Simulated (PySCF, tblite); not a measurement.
# C₅H₄NSe radical: geometry, infrared bands and EPR parameters

Wanted: the infrared bands and EPR parameters of C₅H₄NSe radical (`N#CC1=CC[CH][Se]1`), by calculation.

Computed with tblite 0.8.0 and PySCF 2.14.0, with density-fitted response routines of our own, on a single molecule in the gas phase. Atoms count from 0, in the outputs and in this text.

## Step 1: The starting structure

11 atoms, charge 0, multiplicity 2; geometry from: force field or distance geometry start.

Bonds of the start (Å): N0–C1 1.17, C1–C2 1.40, C2–C3 1.32, C3–C4 1.44, C4–C5 1.51, C5–Se6 1.99, Se6–C2 1.96, C3–H7 1.12, C4–H8 1.13, C4–H9 1.13, C5–H10 1.12.

## Step 2: Optimising the geometry with GFN2-xTB

The job: settings as JSON, then the geometry in Å.

```
{"job": {"kind": "relax", "xc": "GFN2-xTB", "basis": "xTB"}, "charge": 0, "multiplicity": 2}
N      3.641400    -0.303600     0.660100
C      2.505600    -0.133800     0.446000
C      1.135100     0.040600     0.211300
C      0.205200    -0.737900    -0.301200
C     -1.142800    -0.229300    -0.404200
C     -1.516100     0.753400     0.675800
Se     0.227300     1.718600     0.660700
H      0.482200    -1.774900    -0.605900
H     -1.316900     0.251600    -1.409200
H     -1.910100    -1.055100    -0.298800
H     -2.305300     1.473100     0.339600
```

Started as:

```sh
OMP_NUM_THREADS=1 python probes_run.py task.json out
```

The driver reads the jobs from task.json and runs them one after another.

Output:

```text
step      E/eV     max force
  0    -508.23416    3.322
  1    -508.42128    7.395
  2    -508.56003    3.262
  3    -508.77166    1.865
  4    -508.85069    0.709
  5    -508.90920    1.210
  6    -508.94392    0.611
  7    -508.96695    0.570
  8    -508.98771    0.452
  9    -509.01043    0.611
 10    -509.02603    0.485
 11    -509.03605    0.292
 12    -509.04274    0.305
 13    -509.04937    0.290
 14    -509.05517    0.246
 15    -509.05888    0.214
 16    -509.06176    0.174
 17    -509.06529    0.189
 18    -509.06895    0.192
 19    -509.07213    0.175
 20    -509.07455    0.165
 21    -509.07651    0.136
 22    -509.07868    0.146
 23    -509.08110    0.139
 24    -509.08345    0.192
 25    -509.08557    0.205
 26    -509.08738    0.130
 27    -509.08855    0.093
 28    -509.08945    0.101
 29    -509.09001    0.205
 30    -509.09109    0.111
 31    -509.09174    0.053
 32    -509.09214    0.039
 33    -509.09236    0.034
 34    -509.09257    0.029
 35    -509.09271    0.027
 36    -509.09286    0.033
 37    -509.09301    0.037
 38    -509.09314    0.038
 39    -509.09324    0.027
 40    -509.09333    0.025
 41    -509.09343    0.030
 42    -509.09353    0.030
 43    -509.09360    0.021
 44    -509.09365    0.017
 45    -509.09369    0.018
 46    -509.09372    0.014
 47    -509.09374    0.012
 48    -509.09375    0.011
 49    -509.09376    0.010
 50    -509.09378    0.013
 51    -509.09380    0.015
 52    -509.09382    0.013
 53    -509.09384    0.013
 54    -509.09386    0.014
 55    -509.09388    0.015
 56    -509.09390    0.011
 57    -509.09391    0.007
```

Step by step: (not every step is listed)

| step | energy from step 0 (eV) | largest force (eV/Å) |
| --- | --- | --- |
| 0 | 0.0000 | 3.3224 |
| 1 | -0.1871 | 7.3954 |
| 2 | -0.3259 | 3.2617 |
| 3 | -0.5375 | 1.8650 |
| 4 | -0.6165 | 0.7095 |
| 5 | -0.6750 | 1.2096 |
| 6 | -0.7098 | 0.6110 |
| 7 | -0.7328 | 0.5697 |
| 8 | -0.7536 | 0.4521 |
| 12 | -0.8086 | 0.3050 |
| 16 | -0.8276 | 0.1743 |
| 20 | -0.8404 | 0.1648 |
| 24 | -0.8493 | 0.1922 |
| 28 | -0.8553 | 0.1012 |
| 32 | -0.8580 | 0.0390 |
| 36 | -0.8587 | 0.0335 |
| 40 | -0.8592 | 0.0252 |
| 44 | -0.8595 | 0.0168 |
| 48 | -0.8596 | 0.0112 |
| 52 | -0.8597 | 0.0132 |
| 53 | -0.8597 | 0.0126 |
| 54 | -0.8597 | 0.0145 |
| 55 | -0.8597 | 0.0148 |
| 56 | -0.8597 | 0.0114 |
| 57 | -0.8598 | 0.0073 |

Close pairs (by a distance rule), those that changed most:

| bond | before (Å) | after (Å) | change (Å) |
| --- | --- | --- | --- |
| C5–Se6 | 1.993 | 1.844 | -0.149 |
| C2–Se6 | 1.960 | 1.910 | -0.050 |
| C5–H10 | 1.120 | 1.073 | -0.046 |
| C3–C4 | 1.444 | 1.488 | +0.044 |
| C3–H7 | 1.116 | 1.079 | -0.037 |
| C4–H9 | 1.132 | 1.102 | -0.030 |
| C4–H8 | 1.128 | 1.100 | -0.027 |
| C2–C3 | 1.317 | 1.343 | +0.026 |

The end geometry stands in the next job.

## Step 3: Vibrational analysis with GFN2-xTB

The job: settings as JSON, then the geometry in Å.

```
{"job": {"kind": "ir", "xc": "GFN2-xTB", "basis": "xTB"}, "charge": 0, "multiplicity": 2}
N      3.563609    -0.325192     0.673748
C      2.443388    -0.143694     0.506245
C      1.074832     0.086016     0.307322
C      0.232661    -0.697819    -0.385321
C     -1.190553    -0.270108    -0.461399
C     -1.302170     1.052979     0.219468
Se     0.231842     1.621683     1.069409
H      0.556119    -1.605987    -0.869848
H     -1.517051    -0.203961    -1.509931
H     -1.841162    -1.031760    -0.001534
H     -2.246090     1.520514     0.425878
```

Output:

```text
mode    cm-1     km/mol
  1     102.1     16.34
  2     123.8      4.67
  3     153.2      2.90
  4     298.5     32.26
  5     336.0      4.54
  6     365.5      1.10
  7     411.9      8.09
  8     529.1      8.66
  9     575.5      1.06
 10     617.2      6.44
 11     729.6     21.66
 12     755.8     12.51
 13     888.5      0.80
 14     962.7     21.32
 15    1028.9     11.03
 16    1068.5      0.46
 17    1117.9      0.58
 18    1151.3      7.95
 19    1211.6     27.14
 20    1280.0     11.81
 21    1434.0     16.54
 22    1593.9     54.03
 23    2358.1    219.26
 24    2800.7     21.52
 25    2868.0     42.12
 26    3089.8      5.16
 27    3127.9     11.86
```

Which atoms move in the most intense modes:

| cm⁻¹ | km/mol | atoms |
| --- | --- | --- |
| 298 | 32.3 | H10 86 % |
| 730 | 21.7 | C5 66 %, H10 12 % |
| 963 | 21.3 | C3 25 %, H7 18 %, C4 17 %, H10 14 % |
| 1212 | 27.1 | H7 47 %, C4 12 %, C5 12 % |
| 1594 | 54.0 | C2 48 %, C3 47 % |
| 2358 | 219.3 | C1 60 %, N0 39 % |
| 2801 | 21.5 | H9 69 %, H8 23 % |
| 2868 | 42.1 | H8 71 %, H9 25 % |

## Step 4: EPR parameters: B3LYP/def2-TZVP-core+pcH-1

Same as in step 3 but for these lines:

```diff
@@ -1,2 +1,2 @@
-{"job": {"kind": "ir", "xc": "GFN2-xTB", "basis": "xTB"}, "charge": 0, "multiplicity": 2}
+{"job": {"kind": "epr", "basis": "pcH-1"}, "charge": 0, "multiplicity": 2}
 N      3.563609    -0.325192     0.673748
```

With the program's defaults for keys left out, this is: UKS B3LYP, def2-TZVP-core on Se, pcH-1 on C H N, non-relativistic, mean-field spin-orbit, GIAO.

Output:

```text
UKS, coarse grid
  cycle   1  E = -2649.11894463  |g| = 1.50e+00
  cycle   2  E = -2648.88811384  |g| = 1.01e+00
  cycle   3  E = -2648.83365404  |g| = 9.52e-01
  cycle   4  E = -2649.20668168  |g| = 2.07e-01
  cycle   5  E = -2649.21845861  |g| = 6.40e-02
  cycle   6  E = -2649.22001491  |g| = 2.84e-02
  cycle   7  E = -2649.22045594  |g| = 8.78e-03
  cycle   8  E = -2649.22049728  |g| = 3.06e-03
  cycle   9  E = -2649.22050233  |g| = 1.28e-03
  cycle  10  E = -2649.22050450  |g| = 7.05e-04
UKS, final grid
  cycle   1  E = -2649.22050774  |g| = 9.21e-04
  cycle   2  E = -2649.22050646  |g| = 1.95e-03
  cycle   3  E = -2649.22050811  |g| = 3.14e-04
  cycle   4  E = -2649.22050815  |g| = 3.44e-05
  cycle   5  E = -2649.22050816  |g| = 2.72e-05
E = -2649.22050816 Eh   <S^2> = 0.7562 (exact 0.7500)
g shifts (ppm)      1          2          3
  rmc          -165       -165       -165
  gc             37        -10         30
  oz_so       -8985       -582      22730
  total       -9110       -757      22598
hyperfine (MHz)  atom isotope    a_iso     a_fc   dipolar eigenvalues
    0   14N      -0.27      -0.25     -0.82      0.22      0.60
    1   13C       1.30       1.29     -0.41      0.12      0.29
    2   13C      -8.04      -7.97     -5.34      1.96      3.38
    3   13C       5.94       5.91     -5.40     -2.74      8.14
    4   13C     -32.22     -32.23     -2.12      0.03      2.09
    5   13C     108.44     106.44    -71.98    -70.55    142.53
    6  77Se     -13.62       1.59   -108.03    -69.73    177.75
    7    1H      -5.51      -5.54     -3.07     -1.56      4.63
    8    1H     127.12     127.11     -4.82     -3.65      8.47
    9    1H     140.30     140.30     -4.33     -2.76      7.09
   10    1H     -49.39     -49.84    -33.16     -1.64     34.80
```

Wall time 2.7 min (1 thread of Arm Neoverse V1, shared host); peak memory 1.1 GiB.

Principal g values 1.99321, 2.00156, 2.02492; g(iso) = 2.00656, against 2.00232 for a free electron.

Hyperfine couplings; where a row names several nuclei, a(iso) is their mean (it holds for fast rotation or exchange) and the dipolar term the largest among them:

| nuclei | isotope | a(iso) (MHz) | a(iso) (G, at g = 2.0023) | largest dipolar term (MHz) |
| --- | --- | --- | --- | --- |
| H8, H9 | 1H | 133.7 | 47.7 | 8.5 |
| C5 | 13C | 108.4 | 38.7 | 142.5 |
| H10 | 1H | -49.4 | -17.6 | 34.8 |
| C4 | 13C | -32.2 | -11.5 | -2.1 |
| Se6 | 77Se | -13.6 | -4.9 | 177.8 |
| C2 | 13C | -8.0 | -2.9 | -5.3 |
| C3 | 13C | 5.9 | 2.1 | 8.1 |
| H7 | 1H | -5.5 | -2.0 | 4.6 |
| C1 | 13C | 1.3 | 0.5 | -0.4 |
| N0 | 14N | -0.3 | -0.1 | -0.8 |

Mulliken spin populations:

| atom | value (e) |
| --- | --- |
| N0 | -0.01 |
| C1 | 0.01 |
| C2 | -0.04 |
| C3 | 0.06 |
| C4 | -0.08 |
| C5 | 0.85 |
| Se6 | 0.14 |
| H7 | 0.00 |
| H8 | 0.05 |
| H9 | 0.06 |
| H10 | -0.03 |

In first order the couplings over 0.8 MHz of 1H give 12 distinct lines over 115.0 G, if the averaged nuclei exchange fast; the same motion can average rows kept apart here too.

The fields below are evaluated on a grid from the run's orbitals.

ELF in a plane through or near 9 of the atoms.

Values, 10 rows by 14 columns:
```
0.00 0.00 0.00 0.00 0.00 0.00 0.01 0.01 0.00 0.00 0.00 0.00 0.00 0.00
0.00 0.00 0.00 0.00 0.00 0.14 0.64 0.56 0.05 0.00 0.00 0.00 0.00 0.00
0.00 0.00 0.00 0.00 0.00 0.38 0.67 0.45 0.17 0.08 0.25 0.00 0.00 0.00
0.00 0.01 0.39 0.37 0.33 0.15 0.20 0.23 0.68 0.98 0.98 0.09 0.00 0.00
0.00 0.32 0.93 0.66 0.47 0.72 0.75 0.22 0.16 0.69 0.65 0.02 0.00 0.00
0.00 0.31 0.92 0.68 0.61 0.58 0.89 0.78 0.32 0.40 0.01 0.00 0.00 0.00
0.00 0.01 0.37 0.36 0.33 0.07 0.78 0.69 0.51 0.53 0.03 0.00 0.00 0.00
0.00 0.00 0.00 0.00 0.00 0.71 1.00 0.35 0.03 0.05 0.00 0.00 0.00 0.00
0.00 0.00 0.00 0.00 0.00 0.05 0.58 0.02 0.00 0.00 0.00 0.00 0.00 0.00
0.00 0.00 0.00 0.00 0.00 0.00 0.00 0.00 0.00 0.00 0.00 0.00 0.00 0.00
```
The map spans 12.5 Å across and 9.1 Å up, centred on the molecule. Atoms in the plane (x, y in Å): N0 (-3.6, 0.2), C1 (-2.5, 0.3), C2 (-1.1, 0.3), C3 (-0.3, -0.8), C4 (1.2, -0.5), C5 (1.4, 1.0), Se6 (-0.2, 2.0), H7 (-0.6, -1.8), H10 (2.4, 1.4).

On the surface of density 0.002 e/bohr³ the electrostatic potential runs from -1.72 V near N0 to 1.37 V near H7.

The spin density lies nearest to C5 53 %; Se6 19 %; H10 7 %.

## Step 5: Summary of results

| quantity | value |
| --- | --- |
| strongest single infrared mode (GFN2-xTB) | 2358 cm⁻¹, 219 km/mol |
| zero-point energy (GFN2-xTB) | 44.3 kcal/mol |
| g(iso) (B3LYP) | 2.00656 |
| ⟨S²⟩ | 0.756 (exact 0.75) |
| largest a(iso) (averaged by class) | 1H on H8, H9, 133.7 MHz |
| potential on the surface of density 0.002 e/bohr³, 1st and 99th percentile | -1.72 V and 1.37 V |

In words: Over 57 steps the energy fell by 0.860 eV; of the close pairs, C5–Se6 changed most, 1.993 to 1.844 Å. All 27 modes are real, so the xTB geometry is a minimum. The strongest single mode, at 2358 cm⁻¹, moves mainly C1 and N0. GFN2-xTB is a fitted tight-binding method: band positions and strengths are rough. Its intensities can rank the bands wrongly. Most of the unpaired spin sits on C5 (0.85 e). The isotropic g lies 4.2 ppt above the free-electron value. The hyperfine terms hold no scalar relativity, which the heavier nuclei need. The conformer search found further structures of the same energy, which may be mirror or relabelled copies of this one.
